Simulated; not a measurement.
# Be2TeS2: from a guess to a relaxed structure, part 2 of 2

Where does this trial cell of Be2TeS2 go when cell and atoms are let free?

DFT PBE+D3(BJ), scalar-relativistic, plane waves, PAW. Earlier steps stand in the parts before.

### 4 Full relaxation

The end of the coarse run is made exact in the group found at a tolerance of 0.06 Å and reduced to its primitive cell.

Contents of input.yaml:

```yaml
crystal:
  lattice:
    - [3.285105063, 0.0, 0.0]
    - [0.0, 3.285105063, 0.0]
    - [0.0, 0.0, 9.8338046189]
  atoms:
    - { symbol: Be, position: [0.0, 0.0, 0.0] }
    - { symbol: Be, position: [0.5, 0.5, 0.0] }
    - { symbol: Te, position: [0.0, 0.0, 0.5] }
    - { symbol: S, position: [0.5, 0.0, 0.8709761512] }
    - { symbol: S, position: [0.0, 0.5, 0.1290238488] }
basis:
  ecutwfc: 420
kpoints:
  mp_grid: { grid: [12, 12, 4] }
hamiltonian:
  xc: pbe
  dispersion: d3bj
scf:
  occupations: { method: gaussian, width: 0.1 }
output:
  forces: true
  stress: true
  eigenvalues: true
relax:
  adjacent_minimum: "off"
  f_tol: 0.01
  max_steps: 80
  cell: { stress_tol: 0.05 }
```

Command:

```bash
> dft run input.yaml --threads 1 --pin off --max-ram 2048MiB --backend cpu --events-out ev --progress --plain --runs-dir out
```

Log, shortened:

```text
Warning: RAYON_NUM_THREADS=1 ignored (pool sized by the plan → 1); use --threads N
[...]
Pseudopotentials: kind: paw
Pseudopotential: Be, paw, valence charge 2, recommended cutoff 420 eV (normal), Be.paw
Pseudopotential: Te, paw, valence charge 16, recommended cutoff 420 eV (normal), Te.paw
Pseudopotential: S, paw, valence charge 6, recommended cutoff 420 eV (normal), S.paw
Functional definition: PBE
[...]
Crystal: 5 atoms, lattice volume = 106.126 Å³
Basis set: ecut = 420 eV, 2113 PW (Γ), exchange–correlation on 48×48×144 points (8 copies of the dense FFT grid, shifted against one another)
Bands: 21, of which v1, the nominal top of the filled ones, is band 16 counted from 1 (15 counted from 0)
Symmetry: 8 space group operations
Space group: P-4m2 (ITA 115), of the structure as read, at distance tolerance 4.7e-5 Å
k-points: 84 of 576 (time reversal used)
[...]
--- Relaxed structure (3 steps of the walk, 3 accepted, 1 SCFs on fresh bases) ---
  F+E_penalty+E_count = -8974.00809802 eV   max|allowed force component| = 9.424e-3 eV/Å   (the final SCF, on the basis selected at the relaxed cell)
  cell:  # Å, volume = 106.9118 Å³
    - [3.2930491039292353, -2.6726763911578353e-34, 4.28616581056885e-19]
    - [-2.6726763911578353e-34, 3.2930491039292353, 5.3453527823156706e-34]
    - [1.2830432006595153e-18, 1.6001057461578607e-33, 9.858918433640785]
  atoms:
    - { symbol: Be, position: [5.862612937646663e-35, -4.690090350117331e-35, -8.813155320460299e-35] }
    - { symbol: Be, position: [0.5, 0.5, 5.416677968589101e-35] }
    - { symbol: Te, position: [-4.333342374871281e-34, 7.035135525176e-35, 0.49999999999999994] }
    - { symbol: S, position: [0.5, -1.6415316225410657e-34, 0.8711814138886098] }
    - { symbol: S, position: [1.7054247579557506e-20, 0.5, 0.1288185861113902] }
```

Wall time 94 s (1 thread of AMD EPYC 7R43 (Zen 3), shared host); peak memory 0.52 GiB.

The steps of the relaxation:

```csv
step,E - E(step 1) (eV/cell),largest force component (eV/Å),pressure (GPa),volume (Å³)
1,0.0000,0.0473,0.36,106.13
2,-0.0006,0.0348,0.16,106.59
3,-0.0007,0.0094,-0.01,106.91
4,-0.0008,0.0094,-0.01,106.91
```

Step 1 is the start. Step 4 repeats the geometry before it on a plane-wave basis chosen anew for that cell, so its energy need not be comparable with the rows above.

|  | before | after | change |
| --- | --- | --- | --- |
| a (Å) | 3.285 | 3.293 | +0.2 % |
| b (Å) | 3.285 | 3.293 | +0.2 % |
| c (Å) | 9.834 | 9.859 | +0.3 % |
| volume (Å³/atom) | 21.23 | 21.38 | +0.7 % |
| shortest distance (Å) | 2.076 | 2.079 | +0.2 % |
| space group (0.01 Å) | P-4m2 | P-4m2 | same |

The run keeps the 8 symmetry operations of the start, so it could not have lowered the symmetry.

### 5 Results

This closing draws on all 2 parts. Changes of volume or cell count from the first structure of part 1.

| quantity | value |
| --- | --- |
| symmetry at the end (tolerance 0.05 Å) | space group P-4m2 (No. 115) |
| conventional cell | a = 3.293 Å, b = 3.293 Å, c = 9.859 Å, α = 90.00°, β = 90.00°, γ = 90.00° |
| volume | 21.38 Å³/atom |
| energy over the elements | -0.57 eV/atom |
| gap on the mesh | none (metal) |

What this shows: The space group P-4m2 (No. 115) is kept, and the volume per atom grows by 14.6 % from the first guess. It lies below the elements, which doesn't yet make it stable: competing phases were not computed in this session. No finished test with a distortion of lower symmetry is shown, so the end may be a saddle point. Spin-orbit coupling is left out for Te.
